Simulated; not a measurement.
# CuRhS: relaxing cell and atoms at 5 GPa

Method: DFT, r2SCAN, with U_eff = 1.86 eV on Cu d, U_eff = 3.31 eV on Rh d, collinear spin, plane waves, PAW.

### 1 The structure

It takes space group Cmcm (No. 63, orthorhombic). The conventional cell has a = 3.940 Å, b = 6.464 Å, c = 7.754 Å, α = 90.00°, β = 90.00°, γ = 90.00°. S (site symmetry m2m) is surrounded by 3 Cu at 2.20 to 2.23 Å and 2 Rh at 2.33 Å. Around Rh (site symmetry 2/m) lie 2 S at 2.33 Å. Around Cu (site symmetry m2m) lie 3 S at 2.20 to 2.23 Å.

Its coordinates follow in the input file.

It starts from an earlier solution of the starting cell (checkpoint.read).

### 2 The walk to rest

input.yaml

```yaml
crystal:
  lattice:
    - [1.97015227, 3.23182571, 0.0]
    - [1.97015227, -3.23182571, 0.0]
    - [0.0, 0.0, -7.75444122]
  atoms:
    - { symbol: S, position: [0.8, 0.2, 0.75] }
    - { symbol: S, position: [0.2, 0.8, 0.25] }
    - { symbol: Rh, position: [0.0, 0.0, 0.0], spin: 1.0 }
    - { symbol: Rh, position: [0.0, 0.0, 0.5], spin: -1.0 }
    - { symbol: Cu, position: [0.46, 0.54, 0.75], spin: 1.0 }
    - { symbol: Cu, position: [0.54, 0.46, 0.25], spin: -1.0 }
kpoints:
  mp_grid: { grid: [6, 6, 3], shift: [0, 0, 0] }
magnetization:
  spin_polarized: true
scf:
  occupations: { method: fermi_dirac }
  lower_state_search: "off"
hamiltonian:
  pseudopotentials: { kind: paw }
  xc: r2scan
  hubbard:
    projectors: all-electron-ortho-atomic
    sites:
      - { species: Cu, l: d, u_eff: 1.86 }
      - { species: Rh, l: d, u_eff: 3.31 }
basis:
  ecutwfc: 500
  fft_grid_basis: typed
relax:
  max_steps: 80
  cell: { p_target: 5.0 }
output:
  forces: true
  stress: true
  eigenvalues: true
  bader: true
  populations: true
  elf: true
  write_potential: true
  volumetric_format: npy
  dos:
    e_range: [-12, 8]
    de: 0.05
    projected: { site_lists: { Cu: [Cu], Rh: [Rh], S: [S] } }
  write_density: true
checkpoint:
  read: saved_state
```

Command:

```bash
$ dft run input.yaml --threads 2 --pin off --max-ram 4096MiB --backend cpu --events-out ev --progress --plain --runs-dir out
```

What time and memory should one allow on 2 threads of Arm Neoverse V1, shared host?

About 18 min, with a peak of 0.91 GiB.
